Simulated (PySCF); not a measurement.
# C8H10Se: NMR shifts in solvents

Aim: compute the NMR shifts of C8H10Se (`C[Se]c1ccc(C)cc1`), and see what a dielectric continuum does where one was used.

Programs: PySCF 2.14.0, with density-fitted response routines of our own. Each step states its level of theory. These are calculated values for one molecule, in the gas phase or a continuum, unless marked as measured. Atoms are numbered from 0 throughout.

## Step 1: The molecule as given

19 atoms, charge 0, multiplicity 1; geometry from: GFN2-xTB.

Bonds of the start (Å): C0–Se1 1.95, Se1–C2 1.92, C2–C3 1.39, C3–C4 1.38, C4–C5 1.39, C5–C6 1.50, C5–C7 1.39, C7–C8 1.38, C8–C2 1.39, C0–H9 1.09, C0–H10 1.09, C0–H11 1.09, C3–H12 1.08, C4–H13 1.08, C6–H14 1.09, C6–H15 1.09, C6–H16 1.09, C7–H17 1.08, C8–H18 1.08.

## Step 2: Relaxing the molecule at PBE0-D3(BJ)/def2-SVP

The job: settings as JSON, then the geometry in Å.

```
{"job": {"xc": "PBE0", "basis": "def2-SVP", "d3": "d3bj", "grid": 1, "kind": "geom"}, "charge": 0, "multiplicity": 1}
C      3.654013    -0.569670    -0.634587
Se     2.847826     0.981839     0.235167
C      0.981144     0.550114     0.130344
C      0.508813    -0.704084    -0.222194
C     -0.854393    -0.933174    -0.273469
C     -1.766104     0.069672     0.028124
C     -3.239786    -0.197513    -0.006800
C     -1.277516     1.321818     0.385075
C      0.079636     1.563768     0.436381
H      3.205209    -0.705296    -1.615651
H      4.712515    -0.345371    -0.738372
H      3.525329    -1.455648    -0.017446
H      1.191049    -1.506937    -0.457579
H     -1.214517    -1.913766    -0.552373
H     -3.793076     0.709472    -0.239035
H     -3.478829    -0.958254    -0.746478
H     -3.575626    -0.556725     0.966803
H     -1.969493     2.117810     0.620262
H      0.454003     2.541195     0.709532
```

Standard output:

```text
step   0  E = -2711.26939976  max force = 0.017003
step   1  E = -2711.27143777  max force = 0.003229
step   2  E = -2711.27149467  max force = 0.000915
step   3  E = -2711.27150770  max force = 0.000574
step   4  E = -2711.27151835  max force = 0.000309
optimisation converged
```

Run time: 1.7 min. Hardware: 1 thread, shared host.

Relaxation path:

| step | energy from step 0 (eV) | largest force component (eV/Å) |
| --- | --- | --- |
| 0 | 0.0000 | 0.8743 |
| 1 | -0.0555 | 0.1660 |
| 2 | -0.0570 | 0.0471 |
| 3 | -0.0574 | 0.0295 |
| 4 | -0.0576 | 0.0159 |

Distances of close pairs at the start and the end, largest changes first:

| bond | before (Å) | after (Å) | change (Å) |
| --- | --- | --- | --- |
| C0–Se1 | 1.953 | 1.934 | -0.019 |
| Se1–C2 | 1.919 | 1.903 | -0.016 |
| C7–H17 | 1.081 | 1.094 | +0.013 |
| C4–H13 | 1.081 | 1.094 | +0.013 |
| C6–H16 | 1.091 | 1.103 | +0.012 |
| C6–H14 | 1.088 | 1.100 | +0.012 |
| C6–H15 | 1.088 | 1.100 | +0.012 |
| C8–H18 | 1.082 | 1.094 | +0.012 |

The end geometry stands in the next job.

| at the end point | value |
| --- | --- |
| point group (found at 0.08 Å tolerance) | C1 |
| rotational constants (GHz, main isotopes) | 3.611, 0.560, 0.488 |
| dipole moment (D) | 1.31 |

## Step 3: Nuclear shieldings: PBE0/pcSseg-1 in acetonitrile

The job: settings as JSON, then the geometry in Å.

```
{"job": {"kind": "nmr", "xc": "PBE0", "basis": "pcSseg-1", "solvent": "acetonitrile", "pop": true}, "charge": 0, "multiplicity": 1}
C      3.847251    -0.585622    -0.531394
Se     3.061055     1.013446     0.220737
C      1.214992     0.566491     0.104730
C      0.734931    -0.693756    -0.260630
C     -0.637840    -0.931117    -0.313430
C     -1.569301     0.062770    -0.000580
C     -3.044608    -0.212876    -0.026695
C     -1.072868     1.320942     0.363431
C      0.292957     1.574177     0.414786
H      3.456994    -0.774653    -1.540601
H      4.925881    -0.388975    -0.594139
H      3.679854    -1.457524     0.115428
H      1.421922    -1.504201    -0.509135
H     -0.991062    -1.923801    -0.607212
H     -3.620133     0.693180    -0.266378
H     -3.298080    -0.983996    -0.768728
H     -3.398573    -0.574014     0.953796
H     -1.772439     2.125929     0.606033
H      0.645962     2.571422     0.691633
```

Method: GIAO PBE0/pcSseg-1 NMR shielding, non-relativistic, IEF-PCM acetonitrile.

Standard output:

```text
coarse grid: 73496 points
cycle   1  E = -2711.4294738882  dE =  2.111e-01  |g| = 7.482e-01  |ddm| = 4.413e+00
cycle   2  E = -2711.4311622120  dE = -1.688e-03  |g| = 5.499e-01  |ddm| = 8.359e-01
cycle   3  E = -2711.4726310132  dE = -4.147e-02  |g| = 1.293e-01  |ddm| = 5.258e-01
cycle   4  E = -2711.4760025533  dE = -3.372e-03  |g| = 4.093e-02  |ddm| = 1.731e-01
cycle   5  E = -2711.4764361704  dE = -4.336e-04  |g| = 1.062e-02  |ddm| = 4.584e-02
cycle   6  E = -2711.4764658368  dE = -2.967e-05  |g| = 2.736e-03  |ddm| = 1.380e-02
cycle   7  E = -2711.4764675923  dE = -1.755e-06  |g| = 7.288e-04  |ddm| = 2.716e-03
final grid: 156464 points
cycle   8  E = -2711.4764763890  dE =  3.178e-08  |g| = 8.649e-04  |ddm| = 2.557e-03
cycle   9  E = -2711.4764762247  dE =  1.643e-07  |g| = 1.162e-03  |ddm| = 1.901e-03
cycle  10  E = -2711.4764765831  dE = -3.584e-07  |g| = 1.601e-04  |ddm| = 1.140e-03
cycle  11  E = -2711.4764765898  dE = -6.740e-09  |g| = 2.106e-05  |ddm| = 1.518e-04
cycle  12  E = -2711.4764765899  dE = -8.367e-11  |g| = 6.049e-06  |ddm| = 2.232e-05
converged SCF energy = -2711.4764765899

GIAO shielding tensors (ppm)
atom      isotropic    diamagn.    paramagn.     s11        s22        s33       span
  0 C      172.156     247.124     -74.968    160.882    170.784    184.802     23.920
  1 Se    1616.742    2996.581   -1379.839   1239.501   1434.163   2176.562    937.061
  2 C       40.861     260.724    -219.862    -44.990     15.292    152.282    197.273
  3 C       54.729     253.115    -198.386    -54.058     43.577    174.669    228.727
  4 C       48.390     252.795    -204.405    -57.751     41.799    161.121    218.873
  5 C       44.100     262.235    -218.135    -56.815     13.046    176.068    232.884
  6 C      162.618     242.898     -80.279    142.930    156.021    188.903     45.973
  7 C       49.399     251.993    -202.594    -55.313     42.324    161.187    216.499
  8 C       51.420     251.877    -200.457    -55.627     47.594    162.292    217.920
  9 H       28.966      29.248      -0.282     23.771     25.944     37.183     13.411
 10 H       29.174      25.688       3.486     22.912     26.115     38.495     15.583
 11 H       28.718      29.024      -0.306     23.405     25.497     37.251     13.845
 12 H       24.032      34.429     -10.398     18.460     22.566     31.069     12.609
 13 H       23.735      32.939      -9.204     19.721     23.380     28.104      8.383
 14 H       28.952      27.282       1.671     23.940     28.219     34.698     10.758
 15 H       28.946      27.599       1.347     23.914     28.287     34.635     10.721
 16 H       28.609      26.573       2.036     25.259     25.586     34.981      9.723
 17 H       23.838      32.029      -8.191     19.892     23.804     27.818      7.926
 18 H       23.830      31.613      -7.783     18.709     22.798     29.982     11.273
```

Wall time 44 s (1 thread, shared host).

The references, computed at this level on geometries of the same kind, shield at (ppm): 1H TMS 31.24, 13C TMS 185.5, 77Se Me2Se 1821. Their shielding less the atom's gives the shift. The references are single molecules in the same continuum. Atoms listed in one row are averaged.

| atoms | environment | σ (ppm) | δ (ppm) |
| --- | --- | --- | --- |
| C2 | substituted aromatic carbon | 40.9 | 144.6 |
| C5 | substituted aromatic carbon | 44.1 | 141.4 |
| C4, C7 | aromatic CH | 48.9 | 136.6 |
| C3, C8 | aromatic CH | 53.1 | 132.4 |
| C6 | methyl carbon on an aromatic ring | 162.6 | 22.9 |
| C0 | methyl carbon bonded to Se | 172.2 | 13.3 |
| H13, H17 | hydrogen on an aromatic CH | 23.79 | 7.45 |
| H12, H18 | hydrogen on an aromatic CH | 23.93 | 7.31 |
| H14, H15, H16 | hydrogen on a methyl carbon on an aromatic ring | 28.84 | 2.40 |
| H9, H10, H11 | hydrogen on a methyl carbon bonded to Se | 28.95 | 2.29 |
| Se1 | selenium bonded to 2 C | 1617 | 205 |

Charges from the same density, by scheme (e):

| atoms | Mulliken | IAO | Hirshfeld | ESP fit |
| --- | --- | --- | --- | --- |
| C0 | -0.38 | -0.54 | -0.13 | -0.50 |
| Se1 | -0.02 | 0.19 | 0.03 | -0.10 |
| C2 | -0.32 | -0.15 | -0.05 | -0.25 |
| C3, C8 | -0.02 | -0.17 | -0.07 | 0.07 |
| C4, C7 | -0.04 | -0.16 | -0.06 | -0.52 |
| C5 | -0.34 | 0.00 | 0.00 | 0.53 |
| C6 | -0.14 | -0.42 | -0.11 | -0.60 |

Mayer bond orders: C0–Se1 1.04, Se1–C2 1.03, C2–C3 1.36, C3–C4 1.45, C4–C5 1.40, C5–C6 1.07, C5–C7 1.38, C7–C8 1.47, C8–C2 1.33.

Ring of atoms C2, C3, C4, C5, C7, C8: NICS(0) -7.6, NICS(1) -10.6, NICS(1)zz -25.5 ppm (means of both faces).

## Step 4: Shielding tensors: PBE0/pcSseg-1 in benzene

Settings changed since step 3:

```diff
@@ -1,2 +1,2 @@
-{"job": {"kind": "nmr", "xc": "PBE0", "basis": "pcSseg-1", "solvent": "acetonitrile", "pop": true}, "charge": 0, "multiplicity": 1}
+{"job": {"kind": "nmr", "xc": "PBE0", "basis": "pcSseg-1", "solvent": "benzene", "pop": false}, "charge": 0, "multiplicity": 1}
 C      3.847251    -0.585622    -0.531394
```

With the program's defaults for keys left out, this is: GIAO PBE0/pcSseg-1 NMR shielding, non-relativistic, IEF-PCM benzene.

Standard output:

```text
coarse grid: 73496 points
cycle   1  E = -2711.4233151773  dE =  2.170e-01  |g| = 7.512e-01  |ddm| = 4.414e+00
cycle   2  E = -2711.4229108409  dE =  4.043e-04  |g| = 5.607e-01  |ddm| = 9.153e-01
cycle   3  E = -2711.4671733828  dE = -4.426e-02  |g| = 1.371e-01  |ddm| = 5.745e-01
cycle   4  E = -2711.4711958833  dE = -4.023e-03  |g| = 4.561e-02  |ddm| = 2.030e-01
cycle   5  E = -2711.4717409186  dE = -5.450e-04  |g| = 1.342e-02  |ddm| = 5.568e-02
cycle   6  E = -2711.4717896373  dE = -4.872e-05  |g| = 2.967e-03  |ddm| = 1.668e-02
cycle   7  E = -2711.4717916614  dE = -2.024e-06  |g| = 8.669e-04  |ddm| = 3.069e-03
final grid: 156464 points
cycle   8  E = -2711.4718008239  dE =  9.867e-08  |g| = 1.103e-03  |ddm| = 2.769e-03
cycle   9  E = -2711.4718004351  dE =  3.887e-07  |g| = 1.621e-03  |ddm| = 2.568e-03
cycle  10  E = -2711.4718011260  dE = -6.908e-07  |g| = 2.332e-04  |ddm| = 1.666e-03
cycle  11  E = -2711.4718011403  dE = -1.427e-08  |g| = 2.862e-05  |ddm| = 2.201e-04
cycle  12  E = -2711.4718011404  dE = -1.542e-10  |g| = 8.076e-06  |ddm| = 3.170e-05
converged SCF energy = -2711.4718011404

GIAO shielding tensors (ppm)
atom      isotropic    diamagn.    paramagn.     s11        s22        s33       span
  0 C      171.999     247.263     -75.264    161.519    170.340    184.139     22.620
  1 Se    1597.587    2996.351   -1398.765   1207.226   1434.655   2150.879    943.654
  2 C       39.971     260.169    -220.198    -45.313     12.725    152.500    197.813
  3 C       55.466     253.287    -197.820    -53.480     46.161    173.718    227.198
  4 C       48.859     252.995    -204.136    -57.409     44.019    159.968    217.377
  5 C       45.366     262.045    -216.679    -55.685     16.010    175.772    231.457
  6 C      162.172     242.991     -80.819    142.044    155.951    188.522     46.477
  7 C       49.674     252.207    -202.534    -55.142     44.026    160.137    215.278
  8 C       51.500     251.946    -200.447    -55.547     48.393    161.653    217.200
  9 H       29.072      29.463      -0.390     23.947     26.057     37.213     13.265
 10 H       29.320      25.974       3.346     23.144     26.310     38.505     15.361
 11 H       28.856      29.268      -0.412     23.604     25.651     37.315     13.711
 12 H       24.252      34.597     -10.345     18.743     22.694     31.319     12.575
 13 H       23.915      33.035      -9.120     19.958     23.482     28.305      8.348
 14 H       29.031      27.396       1.636     24.051     28.316     34.726     10.675
 15 H       29.032      27.722       1.310     24.031     28.402     34.665     10.634
 16 H       28.640      26.709       1.932     25.316     25.631     34.974      9.658
 17 H       23.999      32.068      -8.069     20.114     23.891     27.993      7.879
 18 H       23.957      31.582      -7.626     18.877     22.880     30.113     11.236
```

It took 43 s on 1 thread, shared host.

This run: δ C2 144.9, C5 139.5, C4 135.6, C3 131.4, H13 7.30, H12 7.15 ppm (means over like atoms).

[end of part 1 of 2]
